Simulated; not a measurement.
# TePd4: from a guess to a relaxed structure, part 2 of 2

Where does this trial cell of TePd4 go when cell and atoms are let free?

DFT PBE, scalar-relativistic, plane waves, PAW.

### 5 Final relaxation

The end of the coarse run is made exact in the group found at a tolerance of 0.06 Å and reduced to its primitive cell.

Input file input.yaml:

```yaml
crystal:
  lattice:
    - [-2.9619606925, 2.9619606925, 2.9619606925]
    - [2.9619606925, -2.9619606925, 2.9619606925]
    - [2.9619606925, 2.9619606925, -2.9619606925]
  atoms:
    - { symbol: Te, position: [0.0, 0.0, 0.0] }
    - { symbol: Pd, position: [0.5, 0.5, 0.5] }
    - { symbol: Pd, position: [0.5, 0.0, 0.0] }
    - { symbol: Pd, position: [0.0, 0.0, 0.5] }
    - { symbol: Pd, position: [0.0, 0.5, 0.0] }
basis:
  ecutwfc: 420
kpoints:
  mp_grid: { grid: [10, 10, 10] }
hamiltonian:
  xc: pbe
scf:
  occupations: { method: gaussian, width: 0.1 }
output:
  forces: true
  stress: true
  eigenvalues: true
relax:
  adjacent_minimum: "off"
  f_tol: 0.01
  max_steps: 80
  cell: { stress_tol: 0.05 }
```

Command:

```bash
> dft run input.yaml --threads 1 --pin off --max-ram 2560MiB --backend cpu --events-out ev --progress --plain --runs-dir out
```

The program printed:

```text
Warning: RAYON_NUM_THREADS=1 ignored (pool sized by the plan → 1); use --threads N
Engine: dft, x86_64-unknown-linux-gnu
Pseudopotentials: kind: paw
Pseudopotential: Te, paw, valence charge 16, recommended cutoff 420 eV (normal), Te.paw
Pseudopotential: Pd, paw, valence charge 18, recommended cutoff 420 eV (normal), Pd.paw
Functional definition: PBE
  parameter kappa = 0.804
  parameter beta = 0.06672455060314922
  exchange = pbe_x(kappa = kappa, mu = beta*pi^2/3)
  correlation = pbe_c(beta = beta)
Crystal: 5 atoms, lattice volume = 103.944 Å³
Basis set: ecut = 420 eV, 1985 PW (Γ), exchange–correlation on 72×72×72 points (8 copies of the dense FFT grid, shifted against one another)
Bands: 53, of which v1, the nominal top of the filled ones, is band 44 counted from 1 (43 counted from 0)
Symmetry: 48 space group operations
Space group: Im-3m (ITA 229), of the structure as read, at distance tolerance 4.7e-5 Å
k-points: 47 of 1000
Non-local potential: Te, projectors of the file, l = 0: 2, l = 1: 2, l = 2: 2, l = 3: 2
Non-local potential: Pd, projectors of the file, l = 0: 2, l = 1: 2, l = 2: 2, l = 3: 1
PAW form: soft (Blöchl's): semilocal exchange-correlation on the pseudo side does not see the compensation charge
PAW one-centre angular grid: Te, 590 points (default); XC on 64 Gauss nodes
PAW one-centre angular grid: Pd, 590 points (default); XC on 64 Gauss nodes
Initial density: superposition of atomic densities (neutral atoms: chi_scale 0, normalization atom), corrected by the library's trained network
Initial wavefunctions: pseudopotential atomic-orbital guess
Functional: x = pbe(κ = 0.804, μ = 0.2195149727645171), c = pbe(β = 0.06672455060314922)
SCF iter   1: F=—  HF=-34870.824508 eV  |F-HF|=—  |Δ(HF+E_count)|=         —  Δρ=5.19e-3  dr2=2.99e-2  ethr=1.77e-3  ⟨swp⟩=6.5  Hψ=9663  notcnv=0  defer=50
preconditioner: auto → LDOS  [metal: Δε(μ)=0.050 eV  Ē_g=7.906 eV  σ=0.100 eV  W_gap=0.27  n_scr=42 (ndim 8)  ℏωp=24.7 eV  f_vac=0.049  D(μ)=3.36/eV (n_scr^D=18)  β→1.0]
SCF iter   2: F=—  HF=-34870.821707 eV  |F-HF|=—  |Δ(HF+E_count)|=   2.80e-3  Δρ=2.60e-3  dr2=5.22e-3  ethr=3.39e-5  ⟨swp⟩=2.0  Hψ=3965  notcnv=0  defer=93
SCF iter   3: F=—  HF=-34870.820796 eV  |F-HF|=—  |Δ(HF+E_count)|=   9.11e-4  Δρ=1.20e-3  dr2=1.27e-3  ethr=5.93e-6  ⟨swp⟩=2.1  Hψ=4182  notcnv=0  defer=93
SCF iter   4: F=—  HF=-34870.820503 eV  |F-HF|=—  |Δ(HF+E_count)|=   2.92e-4  Δρ=2.66e-4  dr2=5.91e-5  ethr=1.44e-6  ⟨swp⟩=2.0  Hψ=3204  notcnv=0  defer=93
SCF iter   5: F=—  HF=-34870.820497 eV  |F-HF|=—  |Δ(HF+E_count)|=   6.16e-6  Δρ=4.03e-5  dr2=1.30e-6  ethr=6.72e-8  ⟨swp⟩=2.3  Hψ=3760  notcnv=0  defer=93
SCF iter   6: F=-34870.820497 eV  HF=-34870.820497 eV  |F-HF|=1.70e-8  |Δ(HF+E_count)|=   7.36e-8  Δρ=5.48e-6  dr2=2.87e-8  ethr=1.14e-10  ⟨swp⟩=9.3  Hψ=12531  notcnv=0
SCF 1 converged in 6 iterations: F = -34870.820497 eV  dr2 = 2.87e-8
relax step   1: F+E_penalty+E_count = -34870.82049720 eV  Δ(F+E_penalty+E_count) = +0.000e0 eV  max|allowed force component| = 1.094e-28 eV/Å  Δτ_max = 0.0000 Å  P = +0.390 GPa  Ω = 103.944 Å³  (6 SCF iters, dr2 threshold 1.00e-7 eV, accepted)
Crystal: 5 atoms, lattice volume = 104.628 Å³
Basis set: ecut = 420 eV, 2093 PW (Γ), exchange–correlation on 72×72×72 points (8 copies of the dense FFT grid, shifted against one another)
Initial density: handed on by an earlier stage of this run
Initial wavefunctions: those handed on with the density
iter 1 solved again at ethr=5.10e-7 eV; its pass at ethr=3.10e-3 eV (dr2=4.49e-4 eV) is discarded
SCF iter   1: F=—  HF=-34870.820747 eV  |F-HF|=—  |Δ(HF+E_count)|=         —  Δρ=7.51e-4  dr2=8.09e-4  ethr=5.10e-7  ⟨swp⟩=2.0  Hψ=10287  notcnv=0
eigensolver tolerance schedule calibrated: the retry pair's looser diagonalisation under-reported the residual by θ = 0.44 (0.12/decade); ethr = c·dr2/N_el runs at the constant in force after the calibration composes with the one it found (an armed cap, an earlier calibration), c = 7.2e-2
preconditioner: auto → LDOS  [metal: Δε(μ)=0.045 eV  Ē_g=7.846 eV  σ=0.100 eV  W_gap=0.25  n_scr=42 (ndim 8)  ℏωp=24.6 eV  f_vac=0.046  D(μ)=3.76/eV (n_scr^D=18)  β→1.0]
SCF iter   2: F=—  HF=-34870.820641 eV  |F-HF|=—  |Δ(HF+E_count)|=   1.06e-4  Δρ=6.18e-4  dr2=3.32e-4  ethr=5.10e-7  ⟨swp⟩=2.0  Hψ=4348  notcnv=0
SCF iter   3: F=—  HF=-34870.820579 eV  |F-HF|=—  |Δ(HF+E_count)|=   6.26e-5  Δρ=1.56e-4  dr2=2.87e-5  ethr=2.73e-7  ⟨swp⟩=2.0  Hψ=4355  notcnv=0
SCF iter   4: F=—  HF=-34870.820572 eV  |F-HF|=—  |Δ(HF+E_count)|=   6.47e-6  Δρ=2.63e-5  dr2=9.44e-7  ethr=2.36e-8  ⟨swp⟩=2.0  Hψ=3399  notcnv=0
SCF iter   5: F=-34870.820572 eV  HF=-34870.820572 eV  |F-HF|=6.04e-10  |Δ(HF+E_count)|=   1.63e-7  Δρ=3.18e-6  dr2=7.61e-9  ethr=3.12e-10  ⟨swp⟩=5.8  Hψ=9396  notcnv=0
SCF 2 converged in 5 iterations: F = -34870.820572 eV  dr2 = 7.61e-9
relax step   2: F+E_penalty+E_count = -34870.82057190 eV  Δ(F+E_penalty+E_count) = -7.470e-5 eV  max|allowed force component| = 4.081e-29 eV/Å  Δτ_max = 0.0000 Å  P = -0.252 GPa  Ω = 104.628 Å³  energy of the carried Pulay correction = -2.104e-4 eV  (5 SCF iters, dr2 threshold 3.80e-7 eV, accepted)
Crystal: 5 atoms, lattice volume = 104.359 Å³
iter 1 solved again at ethr=8.03e-8 eV; its pass at ethr=3.10e-3 eV (dr2=7.07e-5 eV) is discarded
SCF iter   1: F=—  HF=-34870.820893 eV  |F-HF|=—  |Δ(HF+E_count)|=         —  Δρ=2.94e-4  dr2=1.23e-4  ethr=8.03e-8  ⟨swp⟩=2.1  Hψ=9815  notcnv=0
preconditioner: auto → LDOS  [metal: Δε(μ)=0.044 eV  Ē_g=7.857 eV  σ=0.100 eV  W_gap=0.24  n_scr=42 (ndim 8)  ℏωp=24.7 eV  f_vac=0.047  D(μ)=3.78/eV (n_scr^D=18)  β→1.0]
SCF iter   2: F=—  HF=-34870.820881 eV  |F-HF|=—  |Δ(HF+E_count)|=   1.20e-5  Δρ=2.40e-4  dr2=5.01e-5  ethr=8.03e-8  ⟨swp⟩=2.0  Hψ=4321  notcnv=0
SCF iter   3: F=—  HF=-34870.820870 eV  |F-HF|=—  |Δ(HF+E_count)|=   1.07e-5  Δρ=6.03e-5  dr2=4.25e-6  ethr=5.69e-8  ⟨swp⟩=2.2  Hψ=4088  notcnv=0
SCF iter   4: F=-34870.820869 eV  HF=-34870.820869 eV  |F-HF|=1.14e-7  |Δ(HF+E_count)|=   9.47e-7  Δρ=1.03e-5  dr2=1.40e-7  ethr=1.80e-10  ⟨swp⟩=5.1  Hψ=11356  notcnv=0
SCF 3 converged in 4 iterations: F = -34870.820869 eV  dr2 = 1.40e-7
relax step   3: F+E_penalty+E_count = -34870.82086891 eV  Δ(F+E_penalty+E_count) = -2.970e-4 eV  max|allowed force component| = 1.136e-29 eV/Å  Δτ_max = 0.0000 Å  P = -0.002 GPa  Ω = 104.359 Å³  energy of the carried Pulay correction = -1.277e-4 eV  (4 SCF iters, dr2 threshold 1.58e-7 eV, accepted)
Initial wavefunctions: pseudopotential atomic-orbital guess (no wavefunctions were taken with the density)
iter 1 solved again at ethr=1.62e-7 eV; its pass at ethr=3.10e-3 eV (dr2=1.43e-4 eV) is discarded
SCF iter   1: F=—  HF=-34870.820042 eV  |F-HF|=—  |Δ(HF+E_count)|=         —  Δρ=2.72e-4  dr2=1.66e-6  ethr=1.62e-7  ⟨swp⟩=3.1  Hψ=16031  notcnv=0
preconditioner: auto → LDOS  [metal: Δε(μ)=0.044 eV  Ē_g=7.859 eV  σ=0.100 eV  W_gap=0.24  n_scr=42 (ndim 8)  ℏωp=24.7 eV  f_vac=0.046  D(μ)=3.77/eV (n_scr^D=18)  β→1.0]
SCF iter   2: F=—  HF=-34870.820989 eV  |F-HF|=—  |Δ(HF+E_count)|=   9.47e-4  Δρ=4.82e-6  dr2=3.21e-8  ethr=1.89e-9  ⟨swp⟩=2.0  Hψ=3577  notcnv=0
SCF iter   3: F=—  HF=-34870.820989 eV  |F-HF|=—  |Δ(HF+E_count)|=   1.52e-8  Δρ=1.88e-6  dr2=3.95e-9  ethr=3.65e-11  ⟨swp⟩=2.1  Hψ=3790  notcnv=0
SCF iter   4: F=—  HF=-34870.820989 eV  |F-HF|=—  |Δ(HF+E_count)|=  8.29e-10  Δρ=1.80e-6  dr2=2.61e-9  ethr=4.49e-12  ⟨swp⟩=2.1  Hψ=4370  notcnv=0
SCF iter   5: F=-34870.820989 eV  HF=-34870.820989 eV  |F-HF|=7.28e-12  |Δ(HF+E_count)|=  5.82e-10  Δρ=1.79e-7  dr2=3.10e-11  ethr=1.00e-12  ⟨swp⟩=4.9  Hψ=11354  notcnv=0
SCF 4 converged in 5 iterations: F = -34870.820989 eV  dr2 = 3.10e-11
relax step   4: F+E_penalty+E_count = -34870.82098869 eV  Δ(F+E_penalty+E_count) = -1.198e-4 eV  max|allowed force component| = 2.840e-29 eV/Å  Δτ_max = 0.0000 Å  P = -0.004 GPa  Ω = 104.359 Å³  stress off target by 3.85e-3 GPa  SCF on the basis re-selected at this cell (its energy is not comparable with the rows above)  (5 SCF iters)
basis re-selected at this cell: Δ(F+E_penalty+E_count) = -1.198e-4 eV, ΔP = -0.002 GPa vs the last step (what re-selecting the basis moved, of the pressure what is left beyond the Pulay correction that the steps carried, after the strain that the cell walked since its last selection, with what the two solves' SCF thresholds leave and, on support functions, any second-order correction that the steps lacked; it is no measure of the basis error at this ecutwfc). This SCF's stress stands 3.85e-3 GPa from its target on what of the cell is left free (relax.cell.stress_tol is 5.00e-2 GPa) and its largest allowed force component is 2.84e-29 eV/Å (relax.f_tol is 1.00e-2 eV/Å): within both
SCF converged after 5 iterations
Free energy (F): -34870.820989 eV
Harris-Foulkes:  -34870.820989 eV  (|F-HF|=7.28e-12)
Internal energy: -34870.802146 eV  (E = F + TS)
E sigma→0 (E₀):  -34870.811567 eV
Entropy (-TS):   -0.018842 eV (-3.768 meV/atom)
Fermi energy:    13.235138 eV
--- Per-component energies (eV) ---
  E_band       = -1195.461070
  E_kinetic    = 2242.029831
  E_local      = -10717.586090  (includes V_loc(G=0)·N_el)
  E_nonlocal   = 564.925532
  E_hartree    = 4685.579240
  E_xc         = -796.602195
  E_vxc        = -947.389830  (∫ρ·V_xc dr)
  E_paw        = -19670.646649  (= ΣΔE_a)
  E_vpaw       = -1708.600287  (= ΣTr[D̂ρ^β])
  E_aug_tail   = 0.000640  (compensation charges beyond the density's cutoff)
  E_ewald      = -11178.502455
  E_smearing   = -0.018842  (= −TS)
  E_closure    = -0.000000  (closes the sum)
  Σ components = -34870.820989   (vs F -34870.820989, Δ=0.00e0)
--- Forces (eV/Å), atoms counted from 1 ---
  atom   1  Te    -0.00000000     0.00000000     0.00000000
  atom   2  Pd     0.00000000     0.00000000     0.00000000
  atom   3  Pd     0.00000000    -0.00000000    -0.00000000
  atom   4  Pd     0.00000000     0.00000000    -0.00000000
  atom   5  Pd     0.00000000    -0.00000000     0.00000000
  max |Σ_I F_I| component: 8.94e-29 eV/Å
--- Stress (GPa, compression-positive) ---
       -0.003848      -0.000000      -0.000000
        0.000000      -0.003848       0.000000
        0.000000       0.000000      -0.003848
  P = ⅓ Tr σ = -0.0038 GPa (-0.038 kbar)
--- Band table (eV; the first three rows and the last of 47) ---
  k-point 0: bands = ["-70.3958", "-70.3826", "-70.3826", "-70.3826", "-36.5187", "-36.5187", "-36.5187", "-36.4345", "-36.0259", "-36.0259", "-36.0259", "-35.9645", "-35.9645", "-35.9645", "-35.9236", "-35.9236", "-24.4934", "-24.4934", "-24.4934", "-24.4583", "-24.4583", "-0.0766", "9.3862", "9.3862", "9.4846", "9.9055", "9.9055", "9.9055", "10.0471", "10.0471", "10.0471", "10.2611", "10.2611", "11.2233", "11.2233", "11.2233", "11.8707", "11.8707", "11.8707", "12.4768", "12.4768", "12.4768", "13.1235", "13.1235", "13.1235", "15.2605", "17.4531", "17.4531", "17.4531", "19.0803", "19.0803", "19.0803", "22.2667"]
  k-point 1: bands = ["-70.3954", "-70.3829", "-70.3826", "-70.3826", "-36.5188", "-36.5184", "-36.5166", "-36.4366", "-36.0249", "-36.0248", "-36.0233", "-35.9659", "-35.9658", "-35.9636", "-35.9261", "-35.9247", "-24.4933", "-24.4927", "-24.4921", "-24.4582", "-24.4582", "-0.0280", "9.1078", "9.2485", "9.2973", "9.4847", "9.5803", "10.0328", "10.0975", "10.2960", "10.3096", "10.4070", "10.4588", "11.2172", "11.3776", "11.4042", "11.8684", "11.8880", "11.9406", "12.4283", "12.4567", "12.4571", "13.0310", "13.0369", "13.1358", "15.4768", "16.8898", "17.1391", "17.5497", "19.1413", "19.5713", "19.6383", "22.3835"]
  k-point 2: bands = ["-70.3945", "-70.3839", "-70.3826", "-70.3826", "-36.5191", "-36.5178", "-36.5108", "-36.4427", "-36.0220", "-36.0218", "-36.0160", "-35.9698", "-35.9695", "-35.9609", "-35.9333", "-35.9278", "-24.4933", "-24.4910", "-24.4888", "-24.4581", "-24.4581", "0.1053", "8.2582", "8.6549", "9.0192", "9.5739", "9.7636", "10.2342", "10.2449", "10.4019", "10.4471", "10.4947", "10.6994", "11.1976", "11.5998", "11.6307", "11.8696", "11.9068", "12.1839", "12.2896", "12.3935", "12.4127", "12.7804", "12.8423", "13.2618", "15.6378", "16.4627", "16.6917", "17.8015", "19.3712", "20.1700", "20.7931", "22.0818"]
  k-point 46: bands = ["-70.3891", "-70.3891", "-70.3891", "-70.3761", "-36.5607", "-36.4812", "-36.4812", "-36.4812", "-36.0354", "-36.0354", "-35.9847", "-35.9847", "-35.9847", "-35.9310", "-35.9310", "-35.9310", "-24.4798", "-24.4798", "-24.4798", "-24.4570", "-24.4570", "1.1529", "6.5279", "6.5279", "6.5279", "9.9752", "9.9752", "9.9752", "10.5393", "10.5393", "10.5393", "11.1615", "11.1615", "11.1615", "11.6934", "11.8026", "11.8026", "11.8026", "12.5971", "12.5971", "13.2178", "13.2178", "13.5735", "13.5735", "14.5016", "14.5016", "14.5016", "19.3213", "19.3213", "19.3213", "20.2058", "21.2092", "21.2092"]
--- Relaxed structure (3 steps of the walk, 3 accepted, 1 SCFs on fresh bases) ---
  F+E_penalty+E_count = -34870.82098869 eV   max|allowed force component| = 2.840e-29 eV/Å   (the final SCF, on the basis selected at the relaxed cell)
  cell:  # Å, volume = 104.3585 Å³
    - [-2.965896416888555, 2.965896416888555, 2.965896416888555]
    - [2.965896416888555, -2.965896416888555, 2.965896416888555]
    - [2.965896416888555, 2.965896416888555, -2.965896416888555]
  atoms:
    - { symbol: Te, position: [-1.1920723909850762e-35, 9.157283367111151e-35, 4.4973640205350553e-35] }
    - { symbol: Pd, position: [0.5, 0.5, 0.5] }
    - { symbol: Pd, position: [0.5, 0.0, 0.0] }
    - { symbol: Pd, position: [0.0, 0.0, 0.5] }
    - { symbol: Pd, position: [0.0, 0.5, 0.0] }
```

Run time: 94 s. Hardware: 1 thread of Intel Xeon at 2.50GHz (Skylake/Cascade Lake), shared host; peak memory 0.52 GiB.

Relaxation path:

```csv
step,E - E(step 1) (eV/cell),largest force component (eV/Å),pressure (GPa),volume (Å³)
1,0.0000,0.0000,0.39,103.94
2,-0.0001,0.0000,-0.25,104.63
3,-0.0004,0.0000,0.00,104.36
4,-0.0005,0.0000,0.00,104.36
```

Step 1 is the start. Step 4 repeats the geometry before it on a plane-wave basis chosen anew for that cell, so its energy need not be comparable with the rows above.

Lengths and angles in the start's conventional setting:

|  | before | after | change |
| --- | --- | --- | --- |
| a (Å) | 5.924 | 5.932 | +0.1 % |
| b (Å) | 5.924 | 5.932 | +0.1 % |
| c (Å) | 5.924 | 5.932 | +0.1 % |
| volume (Å³/atom) | 20.79 | 20.87 | +0.4 % |
| shortest distance (Å) | 2.565 | 2.569 | +0.1 % |
| space group (0.01 Å) | Im-3m | Im-3m | same |

Forces and stress were held to the start's 48 operations: a distortion of lower symmetry was not tested.

### 6 Changing settings: xc rpbe

input.yaml, as its differences from that of step 5:

```diff
@@ -16,3 +16,3 @@
 hamiltonian:
-  xc: pbe
+  xc: rpbe
 scf:
@@ -21,4 +21,4 @@
   forces: true
+  eigenvalues: true
   stress: true
-  eigenvalues: true
 relax:
```

Command:

```bash
> dft run input.yaml --threads 1 --pin off --max-ram 2560MiB --backend cpu --events-out ev --progress --plain --runs-dir out
```

The program printed, cut to the lines that bear on the results:

```text
Warning: RAYON_NUM_THREADS=1 ignored (pool sized by the plan → 1); use --threads N
[...]
Pseudopotentials: kind: paw
Pseudopotential: Te, paw, valence charge 16, recommended cutoff 420 eV (normal), Te.paw
Pseudopotential: Pd, paw, valence charge 18, recommended cutoff 420 eV (normal), Pd.paw
Functional definition: RPBE
[...]
Crystal: 5 atoms, lattice volume = 103.944 Å³
Basis set: ecut = 420 eV, 1985 PW (Γ), exchange–correlation on 72×72×72 points (8 copies of the dense FFT grid, shifted against one another)
Bands: 53, of which v1, the nominal top of the filled ones, is band 44 counted from 1 (43 counted from 0)
Symmetry: 48 space group operations
Space group: Im-3m (ITA 229), of the structure as read, at distance tolerance 4.7e-5 Å
k-points: 47 of 1000
[...]
SCF iter   1: F=—  HF=-34910.782323 eV  |F-HF|=—  |Δ(HF+E_count)|=         —  Δρ=9.15e-3  dr2=9.42e-2  ethr=1.77e-3  ⟨swp⟩=6.5  Hψ=9717  notcnv=0  defer=41
[...]
  atom   5  Pd     0.00000000    -0.00000000     0.00000000
[...]
--- Stress (GPa, compression-positive) ---
       -0.009539       0.000000       0.000000
        0.000000      -0.009539       0.000000
        0.000000       0.000000      -0.009539
  P = ⅓ Tr σ = -0.0095 GPa (-0.095 kbar)
--- Band table (eV; the first three rows and the last of 47) ---
[...]
--- Relaxed structure (4 steps of the walk, 4 accepted, 1 SCFs on fresh bases) ---
  F+E_penalty+E_count = -34910.80502061 eV   max|allowed force component| = 9.361e-30 eV/Å   (the final SCF, on the basis selected at the relaxed cell)
  cell:  # Å, volume = 107.8222 Å³
    - [-2.9983532441947993, 2.9983532441947998, 2.9983532441947998]
    - [2.9983532441947993, -2.9983532441947998, 2.9983532441947998]
    - [2.9983532441947993, 2.9983532441947998, -2.9983532441947998]
  atoms:
    - { symbol: Te, position: [-1.3871387822363814e-34, 7.499219041465076e-34, 2.3841447819684983e-34] }
    - { symbol: Pd, position: [0.5, 0.5, 0.5] }
    - { symbol: Pd, position: [0.5, 0.0, 0.0] }
    - { symbol: Pd, position: [0.0, 0.0, 0.5] }
    - { symbol: Pd, position: [0.0, 0.5, 0.0] }
```

Run time: 2 min. Hardware: 1 thread of Intel Xeon at 2.50GHz (Skylake/Cascade Lake), shared host; peak memory 0.52 GiB.

| run | ending | energy change | pressure (GPa) | gap (eV) | force (eV/Å) | cycles | time |
| --- | --- | --- | --- | --- | --- | --- | --- |
| step 5 | converged | - | 0.0 | 0.00 | 0.00 | - | 94 s |
| variant | converged | not comparable | 0.0 | 0.00 | 0.00 | - | 2 min |

Total energies don't compare across a change of functional; the final volume goes from 104.36 to 107.82 Å³.

### 7 Results

The summary covers parts 1 to 2. Changes of volume or cell count from the first structure of part 1.

| quantity | value |
| --- | --- |
| symmetry at the end (tolerance 0.05 Å) | space group Im-3m (No. 229) |
| conventional cell | a = 5.932 Å, b = 5.932 Å, c = 5.932 Å, α = 90.00°, β = 90.00°, γ = 90.00° |
| volume | 20.87 Å³/atom |
| energy over the elements | +0.11 eV/atom |
| gap on the mesh | none (metal) |

In words: The space group Im-3m (No. 229) is kept, and the volume per atom grows by 15.8 % from the first guess. With a positive formation energy it can't be a ground state. No finished test with a distortion of lower symmetry is shown, so the end may be a saddle point. The runs treat Te without spin-orbit coupling. Other magnetic orders were not searched.
